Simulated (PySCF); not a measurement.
**SnCl2 (SMILES [Cl][Sn][Cl]) at B2PLYP/STO-6G**

Aim: the vertical singlet–triplet gap of SnCl2 at B2PLYP/STO-6G, from 2 runs. The job is set up through a Python script.

The calculation is run with PySCF 2.14.0.

16 further runs of the same task are left out: 6 that didn't finish, 10 set aside as unsound or not needed.

## 1. The system as given

SnCl2: 3 atoms, total charge 0, spin state singlet. As SMILES, `[Cl][Sn][Cl]`. Geometry: a GFN2-xTB relaxation, a rough one for these elements and not checked as a minimum.

Bond lengths: Sn1–Cl2 2.378 Å, Sn1–Cl3 2.377 Å. Angles: Cl2–Sn1–Cl3 99.5°.

## 2. The energy at B2PLYP/STO-6G

Contents of calc.py:

```python
from pyscf import gto, dft, mp

mol = gto.M(
    atom='''
Sn     0.009279    -0.013530    -1.934588
Cl     3.425318    -0.035943     0.984585
Cl    -3.434596     0.049473     0.950003
''',
    unit='bohr',
    max_memory=1860,
    charge=0,
    verbose=3,
    basis='sto-6g',
)

mf = dft.RKS(mol, xc='0.53*HF + 0.47*B88, 0.73*LYP')
mf.grids.level = 5
mf.conv_tol = 1e-10
mf.kernel()
if not mf.converged:
    mf = mf.newton().run(mf.mo_coeff, mf.mo_occ)

pt = mp.MP2(mf, frozen=28).run()
energy = mf.e_tot + 0.27 * pt.e_corr
print('PT2 part  %.8f' % (0.27 * pt.e_corr))
print('E = %.10f Eh' % energy)
```

On the command line:

```console
OMP_NUM_THREADS=1 python calc.py
```

The log of the run:

```text
converged SCF energy = -6912.95581966915
E(RMP2) = -6913.00643136645  E_corr = -0.050611697295971
E(SCS-RMP2) = -6913.00992700992  E_corr = -0.0541073407634584
PT2 part  -0.01366516
E = -6912.9694848274 Eh
```

Wall time 7.2 s (1 thread of Intel Xeon Platinum 8488C (Sapphire Rapids), shared host); peak memory 0.32 GiB.

## 3. The triplet, same level

Contents of geometry.xyz:

```xyz
3
Cl2Sn
Sn     0.004910    -0.007160    -1.023740
Cl     1.812600    -0.019020     0.521020
Cl    -1.817510     0.026180     0.502720
```

Contents of input.py:

```python
from pyscf import gto, dft, mp

mol = gto.M(
    atom='geometry.xyz',
    verbose=3,
    spin=2,
    charge=0,
    basis='sto-6g',
    max_memory=1860,
)

calc0 = dft.UKS(mol)
calc0.xc = '0.53*HF + 0.47*B88, 0.73*LYP'
calc0.conv_tol = 1e-10
calc0.grids.level = 5
calc0.kernel()
if not calc0.converged:
    calc0 = calc0.newton().run(calc0.mo_coeff, calc0.mo_occ)

pt = mp.MP2(calc0, frozen=28).run()
energy = calc0.e_tot + 0.27 * pt.e_corr
print('PT2 part  %.8f' % (0.27 * pt.e_corr))
print(f'total energy: {energy:.8f} hartree')
```

On the command line:

```console
OMP_NUM_THREADS=1 python input.py
```

The log of the run:

```text
WARN: HOMO -0.391979103551024 >= LUMO -0.553680554682183

converged SCF energy = -6912.89737243499  <S^2> = 2.0015114  2S+1 = 3.0010075
E(UMP2) = -6912.9267033102  E_corr = -0.0293308752094921
E(SCS-UMP2) = -6912.92846377564  E_corr = -0.0310913406571062
PT2 part  -0.00791934
total energy: -6912.90529177 hartree
```

Run time: 11 s. Hardware: 1 thread of Intel Xeon Platinum 8488C (Sapphire Rapids), shared host; peak memory 0.32 GiB.

## 4. What came out

Level: B2PLYP/STO-6G, 28 core orbitals frozen.

| quantity | value |
| --- | --- |
| singlet: total energy | -6912.96948 Eh |
| singlet: dipole moment (SCF part) | 3.19 D |
| singlet: HOMO energy (SCF part's orbitals) | -5.65 eV |
| singlet: LUMO energy (SCF part's orbitals) | 0.38 eV |
| singlet: HOMO–LUMO gap (SCF part's orbitals) | 6.03 eV |
| triplet: total energy | -6912.90529 Eh |
| triplet: dipole moment (SCF part) | 5.10 D |
| triplet: HOMO energy (SCF part's orbitals) (highest over α and β) | -4.10 eV |
| triplet: LUMO energy (SCF part's orbitals) (lowest over α and β) | -1.32 eV |
| triplet: ⟨S²⟩ | 2.002 |
| vertical energy of the triplet above the singlet | 1.747 eV |

In words: At this shape the triplet lies 1.75 eV (40 kcal/mol) above the singlet. In a minimal basis such a difference can be off by several eV, whatever the method. Mulliken charges (singlet) run from -0.41 on Cl2 to +0.82 on Sn1. Relativity is left out (singlet) although the molecule holds a heavy atom. Relativity is left out (triplet) although the molecule holds a heavy atom.
